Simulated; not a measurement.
A first try at energies of removing a hydrogen of Br2ClHOSi, SMILES O[Si](Cl)(Br)Br, using the program, Python API.

`bde.py`:
```python
"""Cost of removing each kind of hydrogen from Br2ClHOSi, fragments frozen."""

import dft
from ase import Atoms


def energy_of(molecule, charge=0, unpaired=0):
    calc = (
        molecule.calculation()
        .basis(gaussian="cc-pVDZ")
        .functional("cam_b3lyp")
        .occupations("fermi_dirac", width=0.1)
    )
    if charge:
        calc = calc.charge(charge)
    if unpaired:
        calc = calc.spin("collinear", total=unpaired)
    return calc.run().report["free_energy_ev"]

def without(molecule, index):
    rest = dft.Crystal.molecule()
    for i, site in enumerate(molecule.cartesian_sites):
        if i != index:
            rest = rest.atom(site.symbol, site.position_ang)
    return rest

atoms = Atoms(["O", "Si", "Cl", "Br", "Br", "H"], positions=[
    (-0.8077, 0.2812, 1.0374),
    (0.1474, 0.0947, -0.2669),
    (1.7292, -0.8955, 0.4781),
    (-0.8049, -1.1383, -1.7592),
    (0.743, 2.0285, -1.1293),
    (-0.965, -0.4346, 1.5937),
])
mol = dft.Crystal.molecule_from_ase(atoms)

whole = energy_of(mol, 0)
hydrogen = energy_of(dft.Crystal.molecule().atom("H", (0, 0, 0)), 0, 1)
print(f"E(molecule) = {whole:.5f} eV, E(H) = {hydrogen:.5f} eV")
for index in [5]:
    radical = energy_of(without(mol, index), 0, 1)
    print(f"H{index}: homolysis {96.485332 * (radical + hydrogen - whole):.1f} kJ/mol")
```

Output of `python bde.py`:
```text
Traceback (most recent call last):
  File "bde.py", line 37, in <module>
    whole = energy_of(mol, 0)
  File "bde.py", line 18, in energy_of
    return calc.run().report["free_energy_ev"]
           ~~~~~~~~^^
  ...
dft.RefusalError: invalid value for `basis.gaussian`: such a run doesn't read scf.occupations; remove what it names
```
(Library frames cut from the traceback.)

Why does it end like this?

The fault: in this program a Gaussian-basis run takes no smearing. The change:

```diff
--- before
+++ after
@@ -11,3 +11,2 @@
         .functional("cam_b3lyp")
-        .occupations("fermi_dirac", width=0.1)
     )
```

The mended script runs so:

Running `python bde.py` prints:
```text
E(molecule) = -162566.30500 eV, E(H) = -13.54839 eV
H5: homolysis 500.7 kJ/mol
```

What to keep in mind:
- Total energies depend on the basis set; only differences at equal settings carry meaning.
- The geometry is a force-field or estimated start, not a minimum of this method, and the basis set is short of its limit. All parts are taken at fixed geometry, without zero-point energy.
- The spin-orbit lowering of heavy atoms is left out.
- Finished in 51 s on 1 thread of Arm Neoverse V2 (shared host), peak memory 0.73 GiB.

(Lines on the test bed's own set-up are left out of the output.)
